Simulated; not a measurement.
# N on a two-dimensional sheet of Ge of the honeycomb type: an adsorbate along a line and in height, part 2 of 2

How does the energy of N on a two-dimensional sheet of Ge of the honeycomb type (2 atoms of substrate and one adsorbate in a 1 × 1 cell) change over two coordinates at once? A grid of runs gives the map.

DFT PBE+D3(BJ), scalar-relativistic, plane waves, PAW. The steps go on from the part before.

## Step 9: Grid point (2.01 Å, 2.47 Å)

File input.yaml:

```yaml
crystal:
  lattice:
    - [4.0226895311, 0.0, 0.0]
    - [-2.0113447656, 3.4837513255, 0.0]
    - [0.0, 0.0, 17.6842610258]
  atoms:
    - { symbol: Ge, position: [0.3333333333, 0.6666666667, 0.2648830516] }
    - { symbol: Ge, position: [0.6666666667, 0.3333333333, 0.2261898303] }
    - { symbol: "N", position: [0.8333333333, 0.6666666667, 0.4045552718], spin: 3.0 }
basis:
  ecutwfc: 420
kpoints:
  mp_grid: { grid: [9, 9, 1] }
hamiltonian:
  xc: pbe
  pseudopotentials: { kind: paw, paw: { folder: soft_1 } }
  dispersion: d3bj
scf:
  occupations: { method: gaussian, width: 0.1 }
output:
  forces: true
  eigenvalues: true
  populations: true
  write_density: true
  write_potential: true
  elf: true
  volumetric_format: npy
magnetization:
  spin_polarized: true
efield:
  axis: 3
  dipole_correction: true
  ramp_width: 0.04
```

Launch:

```bash
dft run input.yaml --threads 1 --pin off --max-ram 3072MiB --backend cpu --events-out ev --progress --plain --runs-dir out
```

Standard output, shortened:

```text
[...]
WARN: The output density's exchange-correlation potential varies sharply where the density is thin. Do not read a vacuum level from v_tot or v_xc, or from such a field of the output density. On a cell that repeats whose density bears no net charge and no dipole along the vacuum's axis use [...]
this state was not tested for a lower state beside it, because the mixer in use, unlike msr1, does not test its closes by its own steps (another_mixer; see scf.mixing.algorithm and scf.lower_state_search)
SCF converged after 16 iterations
an eigenvalue changed by more than its tolerance at an iteration that met the thresholds in force, so the SCF went on 1 time: the last check found none over its tolerance
Magnetization: 2.9505 μB (17.9752 up, 15.0248 down)
Absolute magnetization: 3.0008 μB (∫|ρ↑−ρ↓|, with the PAW one-centre terms)
Spin contamination: 0.0343 ħ² per cell (⟨S²⟩ above its minimum at these occupations)
Per-site moments (μB) at R_I (Å): [(0.008237903423637257, 0.9987461980784342), (0.053458925438899754, 0.9987461980784342), (2.6366407517960537, 1.3139538410751057)]
Free energy (F): -8968.326711 eV
[...]
E sigma→0 (E₀):  -8968.326352 eV
Entropy (-TS):   -0.000718 eV (-0.239 meV/atom)
Fermi energy:    -2.353419 eV
Dipole field:    D = -0.063538 V/Å  (p = -0.087020 e·Å, saw-weighted, corrected)
Work function:   Φ+ = 5.7168 eV   Φ− = 4.5931 eV
Levels:          The Fermi level and band energies are counted from a zero that moves with the ramp; work functions are not
[...]
--- Forces (eV/Å), atoms counted from 1 ---
  atom   1  Ge     0.00000000    -0.01058251     0.23730010
  atom   2  Ge     0.00000000    -0.02672015    -0.03932208
  atom   3  N     -0.00000000     0.03729082    -0.19799210
[...]
--- Band table (eV; the first three rows and the last of 50) ---
[... band rows left out ...]
[...]
--- Löwdin populations: 3 sites ---
  site symbol       q [e]    m [muB]
     0     Ge     13.8934    -0.0400
     1     Ge     13.9444     0.1590
     2      N      5.0803     2.8287
  spilling = 0.002483 (of n_electrons = 33.000000)
```

Run time: 50 s. Hardware: 1 thread of Arm Neoverse V1, shared host; peak memory 0.51 GiB.

From the log: work function 5.72 eV (top face), 4.59 eV (bottom face); dipole along +c -0.087 e·Å per cell.

Plane-averaged electrostatic potential energy of an electron across the slab, counted from the Fermi level:

(z (Å), V (eV)): (0.00, 4.59), (0.29, 4.59), (0.59, 4.59), (0.88, 4.58), (1.18, 4.57), (1.47, 4.55), (1.77, 4.50), (2.06, 4.39), (2.36, 4.15), (2.65, 3.64), (2.95, 2.54), (3.24, 0.13), (3.54, -2.66), (3.83, -5.18), (4.13, -7.53), (4.42, -7.98), (4.72, -6.43), (5.01, -3.75), (5.31, -1.18), (5.60, 1.77), (5.89, 3.43), (6.19, 4.05), (6.48, 3.62), (6.78, 1.42), (7.07, -0.23), (7.37, 0.45), (7.66, 2.97), (7.96, 4.90), (8.25, 5.42), (8.55, 5.61), (8.84, 5.68), (9.14, 5.70), (9.43, 5.71), (9.73, 5.72), (10.02, 5.72), (10.32, 5.72), (10.61, 5.72), (10.91, 5.72), (11.20, 5.72), (11.49, 5.72), (11.79, 5.72), (12.08, 5.72), (12.38, 5.72), (12.67, 5.72), (12.97, 5.72)

By site:

```tsv
atom	moment in the atom's sphere (μB)	Löwdin electrons
Ge1	0.01	13.89
Ge2	0.05	13.94
N3	2.64	5.08
```

The maps below are laid out on this run's own conventional cell (a, b, c = 6.968, 4.023, 17.684 Å).

Density in a lattice plane of the grid's cell (edges 6.97 and 17.68 Å, at 0.000 of the third edge), which holds Ge and N.

Ten even steps from '0' (0.00 e/Å³) to '9' (15.40 e/Å³):
```
0000000000
0000000000
0000000000
0000000000
0000000000
0000000000
0000000000
0000000000
0000000000
0000000000
0000000000
0000000021
0000000000
0001000000
0009201300
0000001300
0000000000
0000000000
0000000000
0000000000
```
Columns run along the first of these edges and rows up along the second, over one cell in 10 and 20 even steps from the bottom left corner. Atoms in the plane (fractional): Ge at (0.33, 0.26), Ge at (0.67, 0.23), N at (0.83, 0.40).

ELF in the same plane.

Values, 12 rows by 6 columns:
```
0.00 0.00 0.00 0.00 0.00 0.00
0.00 0.00 0.00 0.00 0.00 0.00
0.00 0.00 0.00 0.00 0.00 0.00
0.00 0.00 0.00 0.00 0.00 0.00
0.00 0.00 0.00 0.00 0.00 0.00
0.08 0.00 0.00 0.00 0.07 0.29
0.67 0.00 0.00 0.00 0.66 0.37
0.02 0.33 0.57 0.43 0.06 0.24
0.02 0.44 0.23 0.75 0.14 0.41
0.01 0.11 0.21 0.59 0.59 0.49
0.00 0.01 0.01 0.05 0.19 0.03
0.00 0.00 0.00 0.00 0.00 0.00
```
Columns run along the first of these edges and rows up along the second, over one cell in 6 and 12 even steps from the bottom left corner. Atoms in the plane (fractional): Ge at (0.33, 0.26), Ge at (0.67, 0.23), N at (0.83, 0.40).

Both are smooth fields of the valence electrons: close to the nuclei they are not physical.

Spin density (up less down) in a lattice plane of the grid's cell (edges 6.97 and 17.68 Å, at 0.000 of the third edge), which holds Ge and N.

Values in e/Å³, 12 rows by 6 columns:
```
 0.00  0.00  0.00  0.00  0.00  0.00
 0.00  0.00  0.00  0.00  0.00  0.00
 0.00  0.00  0.00  0.00  0.00  0.00
 0.00  0.00  0.00  0.00  0.00  0.00
 0.00  0.00  0.00  0.00  0.00  0.00
 0.00  0.00  0.00  0.00  0.00  0.01
 0.06  0.00  0.00  0.00  0.06  1.71
 0.01  0.00 -0.01  0.00  0.01  0.04
 0.00  0.00  0.00  0.00  0.01  0.00
 0.00  0.00  0.00  0.01  0.03  0.01
 0.00  0.00  0.00  0.00  0.00  0.00
 0.00  0.00  0.00  0.00  0.00  0.00
```
Columns run along the first of these edges and rows up along the second, over one cell in 6 and 12 even steps from the bottom left corner. Atoms in the plane (fractional): Ge at (0.33, 0.26), Ge at (0.67, 0.23), N at (0.83, 0.40).

Outside the cores ELF peaks at 0.89 in the shell around N, 0.7 Å from N; 0.75 on the Ge–Ge line, 1.2 Å from Ge; 0.70 beside Ge, off the lines to its neighbours, 1.5 Å from Ge.

## Step 10: The run at (2.01 Å, 3.67 Å)

Edit input.yaml of step 9 so:

```diff
@@ -8,3 +8,3 @@
     - { symbol: Ge, position: [0.6666666667, 0.3333333333, 0.2261898303] }
-    - { symbol: "N", position: [0.8333333333, 0.6666666667, 0.4045552718], spin: 3.0 }
+    - { symbol: "N", position: [0.8333333333, 0.6666666667, 0.4724122209], spin: 3.0 }
 basis:
```

Launch:

```bash
dft run input.yaml --threads 1 --pin off --max-ram 3072MiB --backend cpu --events-out ev --progress --plain --runs-dir out
```

Standard output:

```text
[... 43 lines left out ...]
SCF 1 converged in 12 iterations: F = -8968.151943 eV  dr2 = 1.33e-9
WARN: The output density's exchange-correlation potential varies sharply where the density is thin. Do not read a vacuum level from v_tot or v_xc, or from such a field of the output density. On a cell that repeats whose density bears no net charge and no dipole along the vacuum's axis use v_es (v_loc + v_h of the components); under efield.dipole_correction with no amplitude use v_es + v_field, which holds any external_charges[].barrier, or the levels of the report's work_function block, which leave it out; under a non-zero efield.amplitude the vacuum is tilted and has no level; on a cell that repeats and bears such a dipole with no correction it is tilted too, and efield.dipole_correction with no amplitude gives each side of its ramp a level where efield: is served; in a cell that repeats whose density bears a net charge (total_charge, or a fill off its count) it is curved and has none; of a slab under crystal.periodic whose density bears no net charge use v_es, which has a level on each side, short of where the two are joined; of another it falls or rises all the way out and has none; of a slab beside external_charges read slab_vacuum_level instead, which it has where they leave it neutral. The grid or the basis barely resolves most such structure, and the values can differ between equally converged runs; as a rule a tighter scf.convergence.dr2_threshold does not remove it. Where the density itself ripples (under the LDA too) a higher basis.ecutwfc lessens it. The files hold the spikes' plane waves up to the density's cutoff. Files: v_tot_of_output_density and the like, and their columns of v_z.tsv (output.write_potential); v_xc_of_output_density and the like, and their columns of v_comp_z.tsv (output.write_potential_components). Measured: with its Gaussian average of σ = 0.25 Å subtracted twice, the exchange-correlation potential is over 0.1 eV at 731 of the grid points where the equally averaged density (valence and model cores) is under 1e-3 e/Å³, and 0.698 eV at the most among them, at an averaged density of 9.3e-4 e/Å³. The input density's (outcome.potential() and, of a run that writes arrays, v_tot and v_xc) is over 0.1 eV, so measured, at 656 points of its own thin density, 0.702 eV at the most. See output.write_potential in the manual, Limitations
SCF converged after 12 iterations
an eigenvalue changed by more than its tolerance at an iteration that met the thresholds in force, so the SCF went on 1 time: the last check found none over its tolerance
Magnetization: 2.9815 μB (17.9908 up, 15.0092 down)
Absolute magnetization: 3.0209 μB (∫|ρ↑−ρ↓|, with the PAW one-centre terms)
Spin contamination: 0.0244 ħ² per cell (⟨S²⟩ above its minimum at these occupations)
Per-site moments (μB) at R_I (Å): [(-0.0040364800380901025, 0.9987461980784342), (0.00954526386347789, 0.9987461980784342), (2.9095882216232614, 1.65935943157875)]
Free energy (F): -8968.151943 eV
Harris-Foulkes:  -8968.151943 eV  (|F-HF|=3.75e-9)
Internal energy: -8968.149699 eV  (E = F + TS)
E sigma→0 (E₀):  -8968.150821 eV
Entropy (-TS):   -0.002245 eV (-0.748 meV/atom)
Fermi energy:    -1.945840 eV
Dipole field:    D = -0.027003 V/Å  (p = -0.036983 e·Å, saw-weighted, corrected)
Work function:   Φ+ = 4.9461 eV   Φ− = 4.4685 eV
Levels:          The Fermi level and band energies are counted from a zero that moves with the ramp; work functions are not
--- Per-component energies (eV) ---
  E_band       = -626.158463
  E_kinetic    = 299.450654
  E_local      = -16469.097245  (includes V_loc(G=0)·N_el)
  E_nonlocal   = 470.949261
  E_hartree    = 7933.596296
  E_xc         = -197.500427
  E_vxc        = -197.902888  (∫ρ·V_xc dr)
  E_paw        = -4149.944350  (= ΣΔE_a)
  E_vpaw       = -595.656318  (= ΣTr[D̂ρ^β])
  E_aug_tail   = 0.000758  (compensation charges beyond the density's cutoff)
  E_efield     = 0.000499  (sawtooth field / dipole correction)
  E_vefield    = -1.092476  (∫n·V_field dr)
  E_ewald      = 3144.758558
  E_disp       = -0.363702  (pairwise vdW)
  E_smearing   = -0.002245  (= −TS)
  E_closure    = -0.000000  (closes the sum)
  Σ components = -8968.151943   (vs F -8968.151943, Δ=0.00e0)
--- Forces (eV/Å), atoms counted from 1 ---
  atom   1  Ge     0.00000000    -0.00104970     0.06722617
  atom   2  Ge    -0.00000000     0.00078793     0.01670328
  atom   3  N     -0.00000000     0.00026184    -0.08394335
  max |Σ_I F_I| component: 1.39e-5 eV/Å
--- Band table (eV; the first three rows and the last of 50) ---
  k-point 0 ↑: bands = ["-26.4464", "-26.4462", "-26.3965", "-26.3963", "-26.3930", "-26.3239", "-26.2088", "-26.2086", "-26.1732", "-26.1730", "-16.9345", "-13.2445", "-5.6454", "-5.1905", "-5.0764", "-5.0712", "-2.3802", "-2.3796", "-1.3318", "0.5227", "1.9710", "1.9717"]
  k-point 1 ↑: bands = ["-26.4527", "-26.4512", "-26.4074", "-26.3894", "-26.3779", "-26.3162", "-26.2224", "-26.2222", "-26.1645", "-26.1601", "-16.9258", "-13.1085", "-5.6937", "-5.2636", "-5.1392", "-5.0834", "-3.5570", "-2.6494", "-0.1724", "0.5738", "1.8873", "2.4502"]
  k-point 2 ↑: bands = ["-26.4623", "-26.4592", "-26.4199", "-26.3765", "-26.3629", "-26.2961", "-26.2443", "-26.2427", "-26.1555", "-26.1405", "-16.9034", "-12.7066", "-6.5004", "-5.3703", "-5.2972", "-5.1143", "-4.0528", "-3.1805", "-0.0053", "0.5897", "2.5220", "2.9313"]
  k-point 24 ↓: bands = ["-26.4785", "-26.4587", "-26.4383", "-26.3661", "-26.3222", "-26.2857", "-26.2650", "-26.2508", "-26.1791", "-26.1005", "-12.3352", "-11.6818", "-8.4073", "-4.8273", "-3.3201", "-1.5334", "-1.1685", "-1.0379", "-0.4514", "2.2923", "2.7794", "3.4987"]
--- Löwdin populations: 3 sites ---
  site symbol       q [e]    m [muB]
     0     Ge     13.9508    -0.0283
     1     Ge     13.9606     0.0300
     2      N      5.0114     2.9785
  spilling = 0.002341 (of n_electrons = 33.000000)
```

Wall time 45 s (1 thread of Arm Neoverse V1, shared host); peak memory 0.52 GiB.

This gives work function 4.95 eV (top face), 4.47 eV (bottom face); dipole along +c -0.037 e·Å per cell.

Plane-averaged electrostatic potential energy of an electron across the slab, counted from the Fermi level:

(z (Å), V (eV)): (0.00, 4.47), (0.29, 4.47), (0.59, 4.46), (0.88, 4.46), (1.18, 4.45), (1.47, 4.43), (1.77, 4.38), (2.06, 4.27), (2.36, 4.04), (2.65, 3.54), (2.95, 2.45), (3.24, 0.05), (3.54, -2.74), (3.83, -5.26), (4.13, -7.62), (4.42, -8.07), (4.72, -6.52), (5.01, -3.84), (5.31, -1.31), (5.60, 1.58), (5.89, 3.21), (6.19, 3.98), (6.48, 4.37), (6.78, 4.54), (7.07, 4.57), (7.37, 4.38), (7.66, 3.59), (7.96, 1.20), (8.25, -0.71), (8.55, -0.31), (8.84, 2.07), (9.14, 4.09), (9.43, 4.64), (9.73, 4.84), (10.02, 4.91), (10.32, 4.93), (10.61, 4.94), (10.91, 4.94), (11.20, 4.95), (11.49, 4.95), (11.79, 4.95), (12.08, 4.95), (12.38, 4.95), (12.67, 4.95), (12.97, 4.95), (13.26, 4.95), (13.56, 4.95), (13.85, 4.95), (14.15, 4.95)

Site by site:

```tsv
atom	moment in the atom's sphere (μB)	Löwdin electrons
Ge1	0.00	13.95
Ge2	0.01	13.96
N3	2.91	5.01
```

The maps below are laid out on this run's own conventional cell (a, b, c = 6.968, 4.023, 17.684 Å).

Density in a lattice plane of the grid's cell (edges 6.97 and 17.68 Å, at 0.000 of the third edge), which holds Ge and N.

Ten even steps from '0' (0.00 e/Å³) to '9' (15.41 e/Å³):
```
0000000000
0000000000
0000000000
0000000000
0000000000
0000000000
0000000000
0000000000
0000000000
0000000010
0000000010
0000000000
0000000000
0001000000
0009201300
0000001300
0000000000
0000000000
0000000000
0000000000
```
Columns run along the first of these edges and rows up along the second, over one cell in 10 and 20 even steps from the bottom left corner. Atoms in the plane (fractional): Ge at (0.33, 0.26), Ge at (0.67, 0.23), N at (0.83, 0.47).

ELF in the same plane.

Values, 12 rows by 6 columns:
```
0.00 0.00 0.00 0.00 0.00 0.00
0.00 0.00 0.00 0.00 0.00 0.00
0.00 0.00 0.00 0.00 0.00 0.00
0.00 0.00 0.00 0.00 0.00 0.00
0.03 0.00 0.00 0.00 0.03 0.14
0.64 0.00 0.00 0.00 0.64 0.84
0.28 0.00 0.00 0.00 0.23 0.79
0.01 0.43 0.64 0.53 0.17 0.07
0.02 0.43 0.22 0.74 0.13 0.40
0.01 0.12 0.23 0.59 0.59 0.49
0.00 0.01 0.01 0.05 0.16 0.03
0.00 0.00 0.00 0.00 0.00 0.00
```
Columns run along the first of these edges and rows up along the second, over one cell in 6 and 12 even steps from the bottom left corner. Atoms in the plane (fractional): Ge at (0.33, 0.26), Ge at (0.67, 0.23), N at (0.83, 0.47).

Both are smooth fields of the valence electrons: close to the nuclei they are not physical.

Spin density (up less down) in a lattice plane of the grid's cell (edges 6.97 and 17.68 Å, at 0.000 of the third edge), which holds Ge and N.

Ten even steps from '0' (0.00 e/Å³) to '9' (1.38 e/Å³):
```
0000000000
0000000000
0000000000
0000000000
0000000000
0000000000
0000000000
0000000000
0000000000
0000000074
0000000195
0000000000
0000000000
0000000000
0000000000
0000000000
0000000000
0000000000
0000000000
0000000000
```
Columns run along the first of these edges and rows up along the second, over one cell in 10 and 20 even steps from the bottom left corner. Atoms in the plane (fractional): Ge at (0.33, 0.26), Ge at (0.67, 0.23), N at (0.83, 0.47).

Maxima of ELF outside the ion cores: 0.88 in the shell around N, 0.7 Å from N; 0.74 on the Ge–Ge line, 1.2 Å from Ge; 0.69 beside Ge, off the lines to its neighbours, 1.5 Å from Ge.

## Step 11: Energy over the grid

26 points were computed, 13 more follow by symmetry, and 9 have no value (skipped by design, atoms too close, or no result). Energies in eV, from the lowest computed point:

```
height of N3 above the plane of Ge1 (Å) ↓, position of N3 along the first surface vector, from above Ge1 (Å) →  0.00  0.67  1.34  2.01  2.68  3.35
                                                                                                          3.67  2.53  2.53  2.54  2.54  2.54  2.53
                                                                                                          2.97  2.38  2.40  2.44  2.46  2.44  2.40
                                                                                                          2.47  2.04  2.14  2.31  2.37  2.31  2.14
                                                                                                          2.07  1.40  1.60  2.05  2.25  2.05  1.60
                                                                                                          1.65  1.43  0.88  1.08  1.68  1.08  0.88
                                                                                                          1.23     –  4.44  0.22  0.75  0.22  4.44
                                                                                                          0.81     –     –  0.72  0.00  0.72     –
                                                                                                          0.39     –     –     –  1.10     –     –
```

On the same grid, band gap on the k-mesh (eV):

```
height of N3 above the plane of Ge1 (Å) ↓, position of N3 along the first surface vector, from above Ge1 (Å) →  0.00  0.67  1.34  2.01  2.68  3.35
                                                                                                          3.67  0.08  0.06  0.02  0.00  0.02  0.06
                                                                                                          2.97  0.24  0.18  0.01  0.00  0.01  0.18
                                                                                                          2.47  0.14  0.07  0.00  0.00  0.00  0.07
                                                                                                          2.07  0.04  0.03  0.00  0.00  0.00  0.03
                                                                                                          1.65  0.00  0.22  0.14  0.00  0.14  0.22
                                                                                                          1.23     –  0.00  0.00  0.00  0.00  0.00
                                                                                                          0.81     –     –  0.00  0.00  0.00     –
                                                                                                          0.39     –     –     –  0.00     –     –
```

## Step 12: What came out

This closing draws on all 2 parts.

| quantity | value |
| --- | --- |
| lowest point | (2.01 Å, 0.81 Å) [nearest 1 Ge at 1.89 Å] |
| highest computed point (blank points may lie higher) | (0.67 Å, 1.23 Å), 4.44 eV above the lowest |
| band gap on the k-mesh (eV) | 0.00 at (0.00 Å, 1.65 Å) to 0.24 at (0.00 Å, 2.97 Å); 0.00 at the lowest point |
| time for all points | 26 min on 1 thread, shared host |

In words: The lowest computed point is at (2.01 Å, 0.81 Å) [nearest 1 Ge at 1.89 Å]. The highest computed point, (0.67 Å, 1.23 Å) [nearest 1 Ge at 1.40 Å], lies 4.44 eV above the lowest. Between some neighbouring points the energy changes steeply, from close contacts of the rigid frames or a change of state; the map doesn't tell which. The host is rigid and the atom is kept to this plane, so wells and barriers of the map are not those of diffusion. The gap on the mesh closes on part of the grid.
